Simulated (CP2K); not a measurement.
**A workflow on C3H5I (allyl iodide)**

We compute a geometry optimisation (singlet C3H5I, MNDO), then energy and forces (triplet C3H5I, MNDO), then a geometry optimisation (triplet C3H5I, MNDO) of C3H5I. 

The results are computed with CP2K 2026.2.

2 further runs of the same task are left out: 1 that didn't finish, 1 set aside as unsound or not needed.

### 1 Starting point

The species is C3H5I (9 atoms), meant as a singlet with charge 0. As SMILES, `C=CCI`. The shape is that of a GFN2-xTB optimisation. This is a higher conformer, about 8 kJ/mol above the lowest found by a separate search. The run starts from this shape.

Bond lengths: C1–C2 1.317 Å, C2–C3 1.488 Å, C3–I4 2.159 Å, C1–H5 1.076 Å, C1–H6 1.077 Å, C2–H7 1.085 Å, C3–H8 1.090 Å, C3–H9 1.090 Å. Some angles: C1–C2–C3 128.2°, C2–C3–I4 116.0°, C1–C2–H7 120.2°, C3–C2–H7 111.6°, C2–C1–H5 121.4°, C2–C1–H6 122.3°, C2–C3–H8 110.3°, C2–C3–H9 110.3°, I4–C3–H8 105.8°, I4–C3–H9 105.8°.

### 2 A geometry optimisation at MNDO (run 1)

Input file gas.inp:

```
&GLOBAL
   PROJECT_NAME gas
   RUN_TYPE GEO_OPT
   PRINT_LEVEL LOW
&END

&FORCE_EVAL
   METHOD Quickstep
   &DFT
      CHARGE 0
      MULTIPLICITY 1
      # Quickstep
      &QS
         METHOD MNDO
         EPS_DEFAULT 1.0E-10
         &SE
            &COULOMB
               CUTOFF [angstrom] 50
               RC_RANGE [angstrom] 0
            &END
            &EXCHANGE
               CUTOFF [angstrom] 50
               RC_RANGE [angstrom] 0
            &END
         &END
      &END
      # cluster boundary conditions
      &POISSON
         PERIODIC NONE
         POISSON_SOLVER ANALYTIC
      &END
      # self-consistent field
      &SCF
         SCF_GUESS ATOMIC
         EPS_SCF 1.0E-06
         MAX_SCF 100
         &DIAGONALIZATION
            ALGORITHM STANDARD
         &END
         &MIXING
            METHOD DIRECT_P_MIXING
            ALPHA 0.4
         &END
      &END
      &PRINT
         &MOMENTS
            PERIODIC F
            REFERENCE COM
            MAX_MOMENT 1
         &END
         &MULLIKEN OFF
         &END
         &HIRSHFELD OFF
         &END
      &END
   &END
   # structure
   &SUBSYS
      &CELL
         ABC [angstrom] 13.6 13.9 12.7
         PERIODIC NONE
      &END
      &COORD
         C      6.871440     8.122355     5.553240
         C      7.560210     7.082295     5.975920
         C      7.078940     5.921415     6.771990
         I      4.981610     5.931265     7.286240
         H      7.334960     8.906995     4.981380
         H      5.820330     8.239015     5.757630
         H      8.618390     7.000805     5.750570
         H      7.245400     4.993005     6.226360
         H      7.615520     5.864465     7.718620
      &END
   &END
&END

# ionic moves
&MOTION
   &GEO_OPT
      OPTIMIZER LBFGS
      MAX_ITER 100
      MAX_FORCE 4.5E-04
      RMS_FORCE 3.0E-04
   &END
   &PRINT
      &TRAJECTORY
         &EACH
            GEO_OPT 1
         &END
      &END
      &FORCES ON
         &EACH
            GEO_OPT 1
         &END
      &END
      &RESTART OFF
      &END
      &RESTART_HISTORY OFF
      &END
   &END
&END
```

Started as:

```bash
OMP_NUM_THREADS=1 cp2k.psmp -i gas.inp > gas.out 2>&1
```

The program printed:

```text
CP2K| version string:                                       CP2K version 2026.2
[...]
 GLOBAL| Method name                                                        CP2K
[...]
 GLOBAL| Run type                                                        GEO_OPT
[...]
                             - Atoms:                                          9
[...]
                             - Spherical basis functions:                     21
[...]
 Number of electrons:                                                         24
[...]
     1 P_Mix/Diag. 0.40E+00    0.0     0.78556877       -23.2562939735 -2.33E+01
[...]
  *** SCF run converged in    18 steps ***
[...]
 ENERGY| Total FORCE_EVAL ( QS ) energy [hartree]            -29.219556614470122
[...]
 OPT| Step number                                                              1
[...]
 OPT| Total energy [hartree]                                      -29.2248438021
[...]
 OPT| Step number                                                             16
[...]
 OPT| Total energy [hartree]                                      -29.2278522341
[...]
 OPT| Step number                                                             17
[...]
 OPT| Total energy [hartree]                                      -29.2278540296
[...]
 ***                    GEOMETRY OPTIMIZATION COMPLETED                      ***
[...]
     8 DIIS/Diag.  0.13E-06    0.0     0.00000066       -29.2278540296 -2.14E-12
  *** SCF run converged in     8 steps ***
  Core-core repulsion energy [eV]:                           1375.81999225012396
  Core Hamiltonian energy [eV]:                             -1257.45757959377238
  Two-electron integral energy [eV]:                        -1827.38553592019025
  Electronic energy [eV]:                                   -2171.15034755386750
  Total energy [eV]:                                         -795.33035530374332
  Atomic reference energy [eV]:                               796.26640346958425
  Heat of formation [kcal/mol]:                                21.58578521157326
[...]
 SE_DIPOLE| Moment [Debye]         -1.23720068      -0.32256737       0.49028935
 SE_DIPOLE| Derivative [a.u.]       0.00000000       0.00000000       0.00000000
 ENERGY| Total FORCE_EVAL ( QS ) energy [hartree]            -29.227854029633150
[...]
```

It took 0.87 s on 1 thread of Arm Neoverse N1, shared host; peak memory 0.14 GiB.

Step by step:

```
step  energy from the first frame kept (eV)  largest force (eV/Å)
   1                                 0.0000                1.7357
   2                                -0.0421                0.8104
   3                                -0.0522                0.3374
   4                                -0.0610                0.2661
   5                                -0.0670                0.2046
   6                                -0.0716                0.2727
   7                                -0.0731                0.3517
   8                                -0.0753                0.1115
   9                                -0.0763                0.1107
  10                                -0.0780                0.1760
  11                                -0.0796                0.1471
  12                                -0.0806                0.0852
  13                                -0.0812                0.0628
  14                                -0.0816                0.0971
  15                                -0.0818                0.0566
  16                                -0.0819                0.0255
  17                                -0.0819                0.0149
  18                                -0.0819                0.0149
```

After the run. Bond lengths: C1–C2 1.340 Å, C2–C3 1.495 Å, C3–I4 2.028 Å, C1–H5 1.090 Å, C1–H6 1.089 Å, C2–H7 1.098 Å, C3–H8 1.112 Å, C3–H9 1.112 Å. Some angles: C1–C2–C3 129.6°, C2–C3–I4 118.8°, C1–C2–H7 118.6°, C3–C2–H7 111.8°, C2–C1–H5 121.6°, C2–C1–H6 125.2°, C2–C3–H8 108.6°, C2–C3–H9 108.6°, I4–C3–H8 106.8°, I4–C3–H9 106.8°.

### 3 The triplet: energy and forces at MNDO (run 2)

Input file calc.inp:

```
&GLOBAL
    PROJECT_NAME calc
    RUN_TYPE ENERGY_FORCE
    PRINT_LEVEL MEDIUM
&END

&FORCE_EVAL
    METHOD QS
    &DFT
        MULTIPLICITY 3
        UKS T
        &QS
            METHOD MNDO
            EPS_DEFAULT 1.0E-10
            &SE
                &COULOMB
                    CUTOFF [angstrom] 50
                    RC_RANGE [angstrom] 0
                &END
                &EXCHANGE
                    CUTOFF [angstrom] 50
                    RC_RANGE [angstrom] 0
                &END
            &END
        &END
        &POISSON
            PERIODIC NONE
            POISSON_SOLVER ANALYTIC
        &END
        &SCF
            SCF_GUESS ATOMIC
            EPS_SCF 1.0E-06
            MAX_SCF 50
            &OT
                MINIMIZER DIIS
                PRECONDITIONER FULL_ALL
            &END
            &OUTER_SCF
                EPS_SCF 1.0E-06
                MAX_SCF 10
            &END
        &END
        &PRINT
            &MOMENTS
                PERIODIC F
                REFERENCE COM
                MAX_MOMENT 1
            &END
            &MO_CUBES
                NLUMO 3
                NHOMO -1
                WRITE_CUBE F
            &END
            &HIRSHFELD OFF
            &END
        &END
    &END
    &SUBSYS
        &CELL
            ABC 13.5 13.9 12.8
            PERIODIC NONE
        &END
        &COORD
            C      6.780325     8.145908     5.592982
            C      7.443172     7.071138     6.042062
            C      6.945846     5.910212     6.841918
            I      4.986043     5.850424     7.361100
            H      7.278546     8.924434     5.014645
            H      5.721766     8.342551     5.753083
            H      8.513958     6.982442     5.816350
            H      7.158138     4.975566     6.279025
            H      7.530862     5.853662     7.785355
        &END
    &END
    &PRINT
        &FORCES ON
        &END
    &END
&END
```

Started as:

```bash
OMP_NUM_THREADS=1 cp2k.psmp -i calc.inp > calc.out 2>&1
```

The program printed:

```text
CP2K| version string:                                       CP2K version 2026.2
[...]
 GLOBAL| Method name                                                        CP2K
[...]
 GLOBAL| Run type                                                   ENERGY_FORCE
[...]
                             - Atoms:                                          9
[...]
                             - Spherical basis functions:                     21
[...]
 Number of electrons:                                                         13
[...]
     1 OT DIIS     0.15E+00    0.0     0.19079426       -24.6184984312 -2.46E+01
[...]
    21 OT SD       0.15E+00    0.0     0.00000083       -29.1344698811 -1.29E-08
  *** SCF run converged in    21 steps ***
  Core-core repulsion energy [eV]:                           1375.82000406429529
  Core Hamiltonian energy [eV]:                             -1241.87818539696241
  Two-electron integral energy [eV]:                        -1853.46212411804709
  Electronic energy [eV]:                                   -2168.60924745598595
  Total energy [eV]:                                         -792.78924339169055
  Atomic reference energy [eV]:                               796.26640346958425
  Heat of formation [kcal/mol]:                                80.18522264849911
[...]
 SE_DIPOLE| Moment [Debye]          1.55022465       0.41055177      -0.62098802
 SE_DIPOLE| Derivative [a.u.]       0.00000000       0.00000000       0.00000000
 *** WARNING in qs_scf_post_se.F:140 :: Printing of MO cube files not ***
 *** implemented for Semi-Empirical method.                           ***
 ENERGY| Total FORCE_EVAL ( QS ) energy [hartree]            -29.134469881142408
 FORCES| Atomic forces [hartree/bohr]
 FORCES|   Atom     x               y               z               |f|
 FORCES|      1 -5.28559492E-04  2.26650079E-03 -1.16502937E-03   2.60263220E-03
 FORCES|      2 -2.31112461E-03 -7.80878773E-03  5.09875072E-03   9.60810709E-03
 FORCES|      3  4.73982863E-02  7.78259093E-03 -1.62088559E-02   5.06941148E-02
 FORCES|      4 -3.50657621E-02 -3.70522486E-03  1.07926180E-02   3.68756961E-02
 FORCES|      5 -5.93238066E-04  1.89539598E-04  4.16727492E-05   6.24174079E-04
 FORCES|      6  8.13434292E-04  7.59220636E-05 -2.34606870E-04   8.49988171E-04
 FORCES|      7  9.61082137E-04  1.10181545E-03 -9.02006167E-04   1.71793227E-03
 FORCES|      8 -5.22159085E-03  3.13588816E-04  1.77468670E-03   5.52384484E-03
 FORCES|      9 -5.45252770E-03 -2.15945047E-04  8.02770163E-04   5.51553537E-03
 FORCES| Sum    -1.11022302E-16  3.36536354E-16 -1.38777878E-17
 FORCES| Total atomic force                                       3.54648083E-16
[...]
```

Wall time 3.3 s (1 thread of Arm Neoverse N1, shared host); peak memory 0.14 GiB.

### 4 The triplet: a geometry optimisation at MNDO (run 3)

Input file calc.inp:

```
&FORCE_EVAL
  METHOD QS
  &DFT
    MULTIPLICITY 3
    UKS T
    &QS
      METHOD MNDO
      EPS_DEFAULT 1.0E-10
      &SE
        &COULOMB
          CUTOFF [angstrom] 50
          RC_RANGE [angstrom] 0
        &END COULOMB
        &EXCHANGE
          CUTOFF [angstrom] 50
          RC_RANGE [angstrom] 0
        &END EXCHANGE
      &END SE
    &END QS
    &POISSON
      PERIODIC NONE
      POISSON_SOLVER ANALYTIC
    &END POISSON
    &SCF
      SCF_GUESS ATOMIC
      EPS_SCF 1.0E-06
      MAX_SCF 50
      &OT
        MINIMIZER DIIS
        PRECONDITIONER FULL_ALL
      &END OT
      &OUTER_SCF
        EPS_SCF 1.0E-06
        MAX_SCF 10
      &END OUTER_SCF
    &END SCF
    &PRINT
      &MOMENTS
        PERIODIC F
        REFERENCE COM
        MAX_MOMENT 1
      &END MOMENTS
      &MULLIKEN OFF
      &END MULLIKEN
      &HIRSHFELD OFF
      &END HIRSHFELD
    &END PRINT
  &END DFT
  &SUBSYS
    &CELL
      ABC 13.5 13.9 12.8
      PERIODIC NONE
    &END CELL
    &COORD
      C      6.780325     8.145908     5.592982
      C      7.443172     7.071138     6.042062
      C      6.945846     5.910212     6.841918
      I      4.986043     5.850424     7.361100
      H      7.278546     8.924434     5.014645
      H      5.721766     8.342551     5.753083
      H      8.513958     6.982442     5.816350
      H      7.158138     4.975566     6.279025
      H      7.530862     5.853662     7.785355
    &END COORD
  &END SUBSYS
&END FORCE_EVAL
&MOTION
  &GEO_OPT
    OPTIMIZER LBFGS
    MAX_ITER 100
    MAX_FORCE 4.5E-04
    RMS_FORCE 3.0E-04
  &END GEO_OPT
  &PRINT
    &TRAJECTORY
      &EACH
        GEO_OPT 1
      &END EACH
    &END TRAJECTORY
    &FORCES ON
      &EACH
        GEO_OPT 1
      &END EACH
    &END FORCES
    &RESTART OFF
    &END RESTART
    &RESTART_HISTORY OFF
    &END RESTART_HISTORY
  &END PRINT
&END MOTION
&GLOBAL
  PROJECT calc
  RUN_TYPE GEO_OPT
  PRINT_LEVEL LOW
&END GLOBAL
```

Started as:

```bash
OMP_NUM_THREADS=1 cp2k.psmp -i calc.inp -o calc.out
```

The program printed:

```text
CP2K| version string:                                       CP2K version 2026.2
 CP2K| Input file name                                                  calc.inp

[... 173 lines left out ...]
  Step     Update method      Time    Convergence         Total energy    Change
[... 175 lines left out ...]
 OPT| RMS gradient is converged                                               NO
[... 183 lines left out ...]
 OPT| RMS gradient is converged                                               NO
[... 183 lines left out ...]
 OPT| RMS gradient is converged                                               NO
[... 183 lines left out ...]
 OPT| RMS gradient is converged                                               NO
[... 224 lines left out ...]
 SE_DIPOLE| Moment [Debye]          0.05477512      -0.05592140       0.01762792
[... 183 lines left out ...]
 SE_DIPOLE| Moment [Debye]          0.05986385      -0.05362924       0.01409565
[... 224 lines left out ...]
  Step     Update method      Time    Convergence         Total energy    Change
[... 284 lines left out ...]
  outer SCF loop FAILED to converge after   11 iterations or  550 steps
[... 5 lines left out ...]
 *  \___/     SCF run NOT converged. To continue the calculation regardless,   *
 *    |             please set the keyword IGNORE_CONVERGENCE_FAILURE.         *
[... 3 lines left out ...]
 *******************************************************************************

 ===== Routine Calling Stack =====

            8 scf_env_do_scf
            7 qs_energies
            6 qs_forces
            5 cp_eval_at
            4 cp_opt_gopt_step
            3 geoopt_lbfgs
            2 cp_geo_opt
            1 CP2K

Program received signal SIGABRT: Process abort signal.

Backtrace for this error:
#0  0x456c9d70f957 in ???
#1  0x456cbdfc4cac in __pthread_kill_implementation
#2  0x456cbdf6bfb7 in raise
#3  0x456cbdf55d37 in abort
#4  0x456c9dde2d83 in ???
#5  0x456c9dde4297 in ???
#6  0x456c9ecb99ab in ???
#7  0x456c9ecc3c7b in ???
#8  0x456c9eb3555b in ???
#9  0x456c9d9c4d13 in ???
#10  0x456c9d7ba0cf in ???
#11  0x456c9f28f98b in ???
#12  0x456c9f27c777 in ???
#13  0x456c9f28abc3 in ???
#14  0x456c9f27b537 in ???
#15  0x456c9f28ed83 in ???
#16  0x456c9e096f57 in ???
#17  0x456c9e099d0b in ???
#18  0x456c9d7b0db3 in ???
#19  0x456c9d7aef13 in ???
#20  0x456cbdf56573 in __libc_start_call_main
#21  0x456cbdf56657 in __libc_start_main_impl
#22  0x456c9d7af06f in ???
#23  0xffffffffffffffff in ???
```

It took 27 s on 1 thread of Arm Neoverse N1, shared host; peak memory 0.14 GiB.

The run stopped without converging.

### 5 Results

| quantity | value |
| --- | --- |
| run 1, MNDO: total energy at the end | -29.22785 Eh |
| run 1, MNDO: dipole moment | 1.37 D |
| run 1, MNDO: heat of formation | 21.6 kcal/mol |
| triplet, run 2: total energy | -29.13447 Eh |
| triplet, run 2: dipole moment | 1.72 D |
| triplet, run 2: heat of formation at this unrelaxed shape | 80.2 kcal/mol |
| triplet, run 2: largest force on an atom | 2.607 eV/Å |
| triplet, run 3 | no result (not converged) |

In words: The optimisation (run 1, MNDO) took 17 steps. 1 of the 3 runs did not end normally.
